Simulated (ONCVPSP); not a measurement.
**An ONCV potential for Ir, from input to tests**

Aim: build the potential from the settings below, then test how well it stands in for the atom: other configurations, scattering, ghost states and the plane-wave cutoff that it needs.

The numbers are computed with ONCVPSP 4.0.1 (Wu-Cohen, scalar-relativistic, spin-unpolarised reference atom).

## (1) The design

The settings as typed:

```
element                 : iridium (Ir, Z = 77)
type                    : optimised norm-conserving Vanderbilt (ONCV)
frozen core             : [Kr] 4d10 4f14
valence charge          : 17
reference configuration : 5s2 5p6 5d7 6s1 (charge +1)
partial waves           : 5s+6s: rc 1.55 bohr, ncon 4, nbas 8, qcut 8.5 1/bohr, 2 projectors; 5p: rc 1.30 bohr, ncon 4, nbas 8, qcut 6.1 1/bohr, 2 projectors, debl 3 Ha; 5d: rc 1.45 bohr, ncon 4, nbas 7, qcut 6.9 1/bohr, 1 projector
local potential         : polynomial inside 0.95 bohr (lpopt 5, dvloc0 -1 Ha)
core correction         : Teter function, fcfact 4.75, rcfact 1.05
```

The outer shells as boxes (Hund's rule for the drawing; the calculation is spin-unpolarised):

```
[Kr] core
4d [↑↓][↑↓][↑↓][↑↓][↑↓]
4f [↑↓][↑↓][↑↓][↑↓][↑↓][↑↓][↑↓]
5s [↑↓]
5p [↑↓][↑↓][↑↓]
5d [↑↓][↑↓][↑ ][↑ ][↑ ]
6s [↑ ]
```

An earlier all-electron run gives the scale for the radii.

All-electron outer shells of the reference configuration (Wu-Cohen, scalar-relativistic, ld1.x):

```tsv
shell	level (eV)	outermost node (bohr)	outermost maximum (bohr)
5s	-106.38	0.50	0.89
4f	-70.55	–	0.39
5p	-63.08	0.54	1.01
5d	-15.37	0.59	1.29
6s	-13.63	1.17	2.32
6p	-7.15	1.38	3.02
```

## (2) The generation run

File Ir.dat:

```
# ATOM AND REFERENCE CONFIGURATION
# atsym  z   nc   nv     iexc    psfile
  Ir 77.00   10    4  -118130      upf
#
#   n    l    f
    1    0    2.00
    2    0    2.00
    2    1    6.00
    3    0    2.00
    3    1    6.00
    3    2   10.00
    4    0    2.00
    4    1    6.00
    4    2   10.00
    4    3   14.00
    5    0    2.00
    5    1    6.00
    5    2    7.00
    6    0    1.00
#
# PSEUDOPOTENTIAL AND OPTIMIZATION
# lmax
    2
#
#   l,   rc,      ep,       ncon, nbas, qcut
    0    1.55    0.00    4    8    8.50
    1    1.30    0.00    4    8    6.10
    2    1.45    0.00    4    7    6.90
#
# LOCAL POTENTIAL
# lloc, lpopt,  rc(5),   dvloc0
    4    5    0.95   -1.00
#
# VANDERBILT-KLEINMAN-BYLANDER PROJECTORs
# l, nproj, debl
    0    2    3.30
    1    2    3.00
    2    1    3.20
#
# MODEL CORE CHARGE
# icmod, fcfact, rcfact
    3    4.75    1.05
#
# LOG DERIVATIVE ANALYSIS
# epsh1, epsh2, depsh
   -5.00    5.00    0.04
#
# OUTPUT GRID
# rlmax, drl
    6.00    0.01
#
# TEST CONFIGURATIONS
# ncnf
    4
# nvcnf
#   n    l    f
    4
    5    0    2.00
    5    1    6.00
    5    2    7.00
    6    0    2.00
#
    4
    5    0    2.00
    5    1    6.00
    5    2    7.00
    6    0    0.00
#
    4
    5    0    2.00
    5    1    6.00
    5    2    6.00
    6    0    0.00
#
    4
    5    0    2.00
    5    1    5.00
    5    2    7.00
    6    0    2.00
#
```

Command:

```bash
oncvpsp.x < Ir.dat > Ir.out
```

The output, Ir.out (without the consistency checks and plot data):

```text
ONCVPSP  (Optimized Norm-Conservinng Vanderbilt PSeudopotential)
scalar-relativistic version 4.0.1

#   n    l    f        energy (Ha)
    1    0    2.00    -2.7981162E+03
    2    0    2.00    -4.8972546E+02
    2    1    6.00    -4.2548691E+02
    3    0    2.00    -1.1477216E+02
    3    1    6.00    -9.5991483E+01
    3    2   10.00    -7.5319094E+01
    4    0    2.00    -2.4718792E+01
    4    1    6.00    -1.8559618E+01
    4    2   10.00    -1.0997391E+01
    4    3   14.00    -2.5928288E+00
    5    0    2.00    -3.9093157E+00
    5    1    6.00    -2.3183272E+00
    5    2    7.00    -5.6479785E-01
    6    0    1.00    -5.0092273E-01

Reference configufation results
  iterations    27
  all-electron total energy (Ha)   -1.78259765D+04

Begin loop to  construct optimized pseudo wave functions
and semi-local pseudopoentials for all angular momenta

Calculating optimized projector #   1

 for l=   0

    Fraction of norm inside rc  0.950124
    Optimizing pswf for qcut=   8.49 a_B^-1,  ecut=  36.04 Ha
    Residual kinetic energy error=  1.25D-06 Ha

    Energy error per electron        Cutoff
         Ha          eV             Ha
         0.01000     0.27211       20.29
         0.00100     0.02721       25.56
         0.00010     0.00272       29.76
         0.00001     0.00027       33.05

Calculating optimized projector #   2

 for l=   0

    Fraction of norm inside rc  0.075261
    Optimizing pswf for qcut=   8.49 a_B^-1,  ecut=  36.04 Ha
    Residual kinetic energy error=  1.98D-06 Ha

    Energy error per electron        Cutoff
         Ha          eV             Ha
         0.01000     0.27211       17.60
         0.00100     0.02721       24.46
         0.00010     0.00272       29.43
         0.00001     0.00027       33.32

   Wellstate for l =  1  n =  7
     eigenvalue =   0.6817
     asymptotic potential =   1.1817
     half-point radius =  4.4285

Calculating optimized projector #   1

 for l=   1

    Fraction of norm inside rc  0.705439
    Optimizing pswf for qcut=   6.11 a_B^-1,  ecut=  18.65 Ha
    Residual kinetic energy error=  7.58D-03 Ha

    Energy error per electron        Cutoff
         Ha          eV             Ha
         0.01000     0.27211       16.12
         0.00100     0.02721       99.56
         0.00010     0.00272      123.75
         0.00001     0.00027      165.53

Calculating optimized projector #   2

 for l=   1

    Fraction of norm inside rc  0.035499
    Optimizing pswf for qcut=   6.11 a_B^-1,  ecut=  18.65 Ha
    Residual kinetic energy error=  1.66D-03 Ha

    Energy error per electron        Cutoff
         Ha          eV             Ha
         0.01000     0.27211        8.87
         0.00100     0.02721       21.44
         0.00010     0.00272       51.84
         0.00001     0.00027      113.29

Calculating optimized projector #   1

 for l=   2

    Fraction of norm inside rc  0.435844
    Optimizing pswf for qcut=   6.90 a_B^-1,  ecut=  23.80 Ha
    Residual kinetic energy error=  3.07D-05 Ha

    Energy error per electron        Cutoff
         Ha          eV             Ha
         0.01000     0.27211       13.84
         0.00100     0.02721       17.72
         0.00010     0.00272       20.99
         0.00001     0.00027       63.79

Construct Vanderbilt / Kleinmman-Bylander projectors

B matrix Hermiticity error, ll=   0
   1   2    6.0870E-04

  Orthonormal projector coefficients  2.0667E+01  2.5061E+00

B matrix Hermiticity error, ll=   1
   1   2   -3.9116E-04

  Orthonormal projector coefficients  1.7305E+01  3.8727E+00

Model core correction analysis
  based on d2Exc/dn_idn_j

d2excae - all-electron derivatives

   -2.823279D-02   -2.462095D-02   -1.266997D-02   -2.051258D-03
   -2.462098D-02   -2.433162D-02   -1.584789D-02   -3.077254D-03
   -1.267002D-02   -1.584791D-02   -1.821300D-02   -1.263539D-02
   -2.051270D-03   -3.076985D-03   -1.263152D-02   -3.078963D-02

d2excps - pseudofunction derivatives with no core correction

   -4.626061D-02   -3.526494D-02   -1.612995D-02   -3.869139D-03
   -3.526613D-02   -3.131218D-02   -1.844707D-02   -4.120695D-03
   -1.613042D-02   -1.844723D-02   -1.937345D-02   -1.296052D-02
   -3.869528D-03   -4.120486D-03   -1.295664D-02   -3.098290D-02

rms 2nd derivative error    6.364875E-03

rmatch, rhocmatch    0.8470   15.3472

Teter function model core charge with specified parameters

d2excps - pseudofunction derivatives with core correction

   -3.597482D-02   -3.003040D-02   -1.499177D-02   -2.793260D-03
   -3.003065D-02   -2.847557D-02   -1.784329D-02   -3.549246D-03
   -1.499202D-02   -1.784341D-02   -1.927069D-02   -1.282559D-02
   -2.793336D-03   -3.548997D-03   -1.282171D-02   -3.087293D-02

rms 2nd derivative error    3.133777E-03

Pseudoatom total energy -105.093835

Diagnostic tests using Vanderbilt-Kleinman-Bylander pseudopotentials
  1 or more projectors used as specified by nproj input data

   l    rcore       rmatch      e in        delta e   norm test  slope test

   0   1.5591839   1.6065241  -3.9093157  -0.0000034   1.0002203   1.0002064
   0   1.5591839   1.6065241  -0.5009227   0.0000110   1.0000504   1.0000245

   1   1.3030405   1.3426037  -2.3183272  -0.0000248   1.0001908   1.0002207
   1   1.3030405   1.3426037   0.6816728   0.0000100   1.0005989   1.0005989

   2   1.4511810   1.4952420  -0.5647978   0.0000045   1.0000046   1.0000169

 Testing for bound ghosts
   n   l    E NL Schr. Eq   E Basis Diag.   E Cutoff

   1   0       -3.909319       -3.909317    108.86
       0                       -1.269877    108.86  WARNING - GHOST(-)
   2   0       -0.500912       -0.459699    108.86

   2   1       -2.318352       -2.318193    178.30

   3   2       -0.564793       -0.556989     87.03

 Testing for highly-localized positive-energy ghosts
       l    <radius>/rc     E Basis Diag.   E Cutoff

       1        0.749880       10.037298    178.30  WARNING - GHOST(+)

Test configuration 0

   n   l     f        eae           eps        diff
   1   0  2.0000-2798.11623918
   2   0  2.0000 -489.72545784
   2   1  6.0000 -425.48691493
   3   0  2.0000 -114.77216353
   3   1  6.0000  -95.99148282
   3   2 10.0000  -75.31909357
   4   0  2.0000  -24.71879221
   4   1  6.0000  -18.55961755
   4   2 10.0000  -10.99739063
   4   3 14.0000   -2.59282877
   5   0  2.0000   -3.90931567   -3.90931906   -3.39D-06
   5   1  6.0000   -2.31832717   -2.31835199   -2.48D-05
   5   2  7.0000   -0.56479785   -0.56479333    4.52D-06
   6   0  1.0000   -0.50092273   -0.50091172    1.10D-05

    Total energies and differences
      AE_ref= -1.78259765D+04  AE_tst= -1.78259765D+04  dif=  0.00D+00
      PS_ref= -1.05093835D+02  PS_tst= -1.05093835D+02  dif= -8.53D-14
      PSP excitation error=  8.53D-14

Test configuration 1

   n   l     f        eae           eps        diff
   1   0  2.0000-2797.80874762
   2   0  2.0000 -489.42032687
   2   1  6.0000 -425.18172452
   3   0  2.0000 -114.46660641
   3   1  6.0000  -95.68592209
   3   2 10.0000  -75.01372425
   4   0  2.0000  -24.41297750
   4   1  6.0000  -18.25382707
   4   2 10.0000  -10.69169849
   4   3 14.0000   -2.28711983
   5   0  2.0000   -3.60287131   -3.60223930    6.32D-04
   5   1  6.0000   -2.01079966   -2.01057017    2.29D-04
   5   2  7.0000   -0.26343948   -0.26348760   -4.81D-05
   6   0  2.0000   -0.23470030   -0.23465140    4.89D-05

    Total energies and differences
      AE_ref= -1.78259765D+04  AE_tst= -1.78263419D+04  dif= -3.65D-01
      PS_ref= -1.05093835D+02  PS_tst= -1.05459364D+02  dif= -3.66D-01
      PSP excitation error=  9.89D-05

Test configuration 2

   n   l     f        eae           eps        diff
   1   0  2.0000-2798.46323308
   2   0  2.0000 -490.06921602
   2   1  6.0000 -425.83076287
   3   0  2.0000 -115.11620479
   3   1  6.0000  -96.33552901
   3   2 10.0000  -75.66292279
   4   0  2.0000  -25.06301797
   4   1  6.0000  -18.90379669
   4   2 10.0000  -11.34141788
   4   3 14.0000   -2.93676485
   5   0  2.0000   -4.25332471   -4.25424546   -9.21D-04
   5   1  6.0000   -2.66283112   -2.66322771   -3.97D-04
   5   2  7.0000   -0.89845594   -0.89838147    7.45D-05

    Total energies and differences
      AE_ref= -1.78259765D+04  AE_tst= -1.78253331D+04  dif=  6.43D-01
      PS_ref= -1.05093835D+02  PS_tst= -1.04450188D+02  dif=  6.44D-01
      PSP excitation error= -2.43D-04

Test configuration 3

   n   l     f        eae           eps        diff
   1   0  2.0000-2798.98516342
   2   0  2.0000 -490.59294043
   2   1  6.0000 -426.35449239
   3   0  2.0000 -115.63740444
   3   1  6.0000  -96.85672589
   3   2 10.0000  -76.18459819
   4   0  2.0000  -25.58294240
   4   1  6.0000  -19.42366024
   4   2 10.0000  -11.86124340
   4   3 14.0000   -3.45566110
   5   0  2.0000   -4.76387408   -4.76458166   -7.08D-04
   5   1  6.0000   -3.16373614   -3.16395136   -2.15D-04
   5   2  6.0000   -1.35702382   -1.35680763    2.16D-04

    Total energies and differences
      AE_ref= -1.78259765D+04  AE_tst= -1.78242092D+04  dif=  1.77D+00
      PS_ref= -1.05093835D+02  PS_tst= -1.03326261D+02  dif=  1.77D+00
      PSP excitation error= -3.11D-04

Test configuration 4

   n   l     f        eae           eps        diff
   1   0  2.0000-2798.37210649
   2   0  2.0000 -489.96295347
   2   1  6.0000 -425.72610831
   3   0  2.0000 -115.00154257
   3   1  6.0000  -96.22106753
   3   2 10.0000  -75.54850940
   4   0  2.0000  -24.94665385
   4   1  6.0000  -18.78746153
   4   2 10.0000  -11.22449564
   4   3 14.0000   -2.81584270
   5   0  2.0000   -4.09964116   -4.10497169   -5.33D-03
   5   1  5.0000   -2.48862850   -2.49089561   -2.27D-03
   5   2  7.0000   -0.68123864   -0.68097811    2.61D-04
   6   0  2.0000   -0.54961910   -0.54984219   -2.23D-04

    Total energies and differences
      AE_ref= -1.78259765D+04  AE_tst= -1.78241009D+04  dif=  1.88D+00
      PS_ref= -1.05093835D+02  PS_tst= -1.03214939D+02  dif=  1.88D+00
      PSP excitation error= -3.35D-03
```

It took 4.2 s on 1 thread, shared host.

Partial waves on a coarse radial grid (AE all-electron, PS pseudo):

```tsv
r (bohr)	5p AE	5p PS	5d AE	5d PS
0.078	0.0304	0.0159	0.2219	0.0010
0.155	0.3722	0.0598	0.1769	0.0077
0.232	-0.1050	0.1269	-0.1325	0.0250
0.310	-0.5206	0.2144	-0.3530	0.0571
0.388	-0.5571	0.3200	-0.3871	0.1056
0.465	-0.3207	0.4389	-0.2842	0.1695
0.542	0.0258	0.5643	-0.1119	0.2467
0.620	0.3755	0.6867	0.0834	0.3345
0.698	0.6660	0.7955	0.2695	0.4270
0.775	0.8761	0.8875	0.4299	0.5177
0.852	1.0116	0.9655	0.5617	0.6031
0.930	1.0827	1.0276	0.6654	0.6799
1.008	1.1017	1.0642	0.7417	0.7435
1.085	1.0822	1.0660	0.7933	0.7913
1.162	1.0365	1.0328	0.8253	0.8234
1.240	0.9729	0.9726	0.8414	0.8405
1.318	0.8995	0.8993	0.8443	0.8441
1.395	0.8226	0.8225	0.8372	0.8372
1.472	0.7453	0.7452	0.8225	0.8225
1.550	0.6692	0.6691	0.8018	0.8018
1.628	0.5970	0.5969	0.7768	0.7768
1.705	0.5306	0.5305	0.7493	0.7493
1.782	0.4695	0.4694	0.7199	0.7199
1.860	0.4132	0.4132	0.6889	0.6889
1.938	0.3625	0.3625	0.6573	0.6573
2.015	0.3177	0.3177	0.6261	0.6261
```

Densities times 4π (e/bohr³); a dash where the program caps the true core:

```tsv
r (bohr)	pseudo valence	true core	model core
0.078	2.053	–	71.14
0.232	4.261	–	58.71
0.388	7.987	–	39.48
0.542	12.2	–	21.5
0.698	14.76	53.24	9.045
0.852	14.78	14.74	2.838
1.008	12.86	4.368	0.5732
1.162	9.582	1.436	0.05614
1.318	6.337	0.5002	0.0001639
1.472	4.075	0.186	0.001531
1.628	2.615	0.07095	0.0004974
1.782	1.718	0.02822	3.612e-07
1.938	1.149	0.01136	6.951e-05
```

## (3) The configuration tests of the same run

Energies count from the reference configuration 5s2 5p6 5d7 6s1; the error is all-electron less pseudo.

```tsv
valence configuration	charge	ΔE all-electron (eV)	error AE − PS (meV)
5s2 5p6 5d7 6s2	0	-9.944	+2.7
5s2 5p6 5d7 6s0	+2	17.508	-6.6
5s2 5p6 5d6 6s0	+3	48.090	-8.5
5s2 5p5 5d7 6s2	+1	51.036	-91
```

## (4) Scattering by logarithmic derivatives

Taken from the files of the generation run. The phase is arctan(r·R′/R) of the radial function R, unwrapped, with energies in Ha. A pole is an energy at which the radial function vanishes at the test radius. The pseudo phase is shifted by a multiple of π to meet the all-electron one at the reference energy. Levels narrower than the energy grid can be missing from the poles. Where the grid stepped over a known ghost or core level, its pole and its step of π were put in at the level's energy. The last column is the largest difference on the grid between −0.5 and +0.5 Ha.

```tsv
channel	radius (bohr)	reference (Ha)	poles AE	poles PS	window around the reference with phases within 0.05 rad (Ha)	largest difference near zero (rad)
s	1.58	-0.50	-3.40	-3.40, -1.27	above -1.3	0.001
p	1.32	-2.32	0.30	0.30	the whole range	0.000
d	1.47	-0.56	2.22	2.01	below 3.1	0.003
```

Phases (rad) along the scan:

```tsv
E (Ha)	d AE	d PS	s AE	s PS
-4.96	1.234	1.230	0.813	3.954
-4.48	1.200	1.196	-0.231	2.910
-4.00	1.155	1.150	-1.268	1.873
-3.52	1.093	1.087	-1.534	1.608
-3.04	1.003	0.996	-1.649	1.493
-2.56	0.860	0.851	-1.723	1.419
-2.08	0.610	0.600	-1.785	1.357
-1.60	0.163	0.153	-1.848	1.294
-1.12	-0.442	-0.446	-1.921	-1.921
-0.64	-0.902	-0.902	-2.019	-2.019
-0.16	-1.161	-1.161	-2.164	-2.164
0.32	-1.311	-1.314	-2.409	-2.409
0.80	-1.407	-1.413	-2.841	-2.839
1.28	-1.476	-1.486	-3.437	-3.435
1.76	-1.529	-1.544	-3.909	-3.907
2.24	-1.573	-1.595	-4.178	-4.176
2.72	-1.612	-1.646	-4.332	-4.331
3.20	-1.649	-1.704	-4.429	-4.429
3.68	-1.687	-1.779	-4.496	-4.496
4.16	-1.729	-1.899	-4.545	-4.545
4.64	-1.777	-2.160	-4.582	-4.582
```

## (5) Plane-wave cutoff and ghosts

From the same output: the cutoffs (Ha) at which the residual kinetic energy of the hardest occupied pseudo-wave falls to 1 and 0.1 mHa per electron are 100 Ha and 124 Ha.

The program's own ghost test: GHOST(-) flagged for s at -34.6 eV; GHOST(+) flagged for p at 273.1 eV.

Cutoff (Ha) at which the first wave of each channel reaches a given error (Ha per electron):

```tsv
error	s	p	d
1.0e-02	20.3	16.1	13.8
3.2e-03	23.2	39.1	15.8
1.0e-03	25.6	99.6	17.7
3.2e-04	27.9	114.3	19.3
1.0e-04	29.8	123.7	21.0
3.2e-05	31.5	133.7	24.4
1.0e-05	33.0	165.5	63.8
```

## (6) What came out

| quantity | value |
| --- | --- |
| cutoffs for 1 and 0.1 mHa per electron, occupied waves | 100 Ha and 124 Ha |
| bound ghosts | s at -34.56 eV |
| GHOST(+) flags | p at 273 eV |
| largest test error (AE − PS) | -91 meV, for 5s2 5p5 5d7 6s2 |
| largest phase difference near zero energy, channels read | 0.003 rad |
| rms error of d²Exc/dn², without and with the model core | 6.36 and 3.13 mHa |

In words: A bound ghost (s) makes it unfit for use: electrons can fall into a state that the atom doesn't have. The worst unpolarised test, 5s2 5p5 5d7 6s2, is off by 91 meV on 51.0 eV; by total energies transferability rates as fair. That test lies far up in energy; among those under 40 eV, nearer to bonding, the largest error is 6.6 meV. By its cutoff, 100 Ha for the looser tolerance, it is very hard. At the looser tolerance the 5p wave is the slowest; 5s needs 26 Ha. Near zero energy the phases of the channels with partial waves agree within 0.003 rad. The pseudo curves have a pole with no partner nearby in the atom's: s at -1.27 Ha. The program also flags highly localised states, GHOST(+) (p). All of this concerns the isolated atom, not yet a solid.
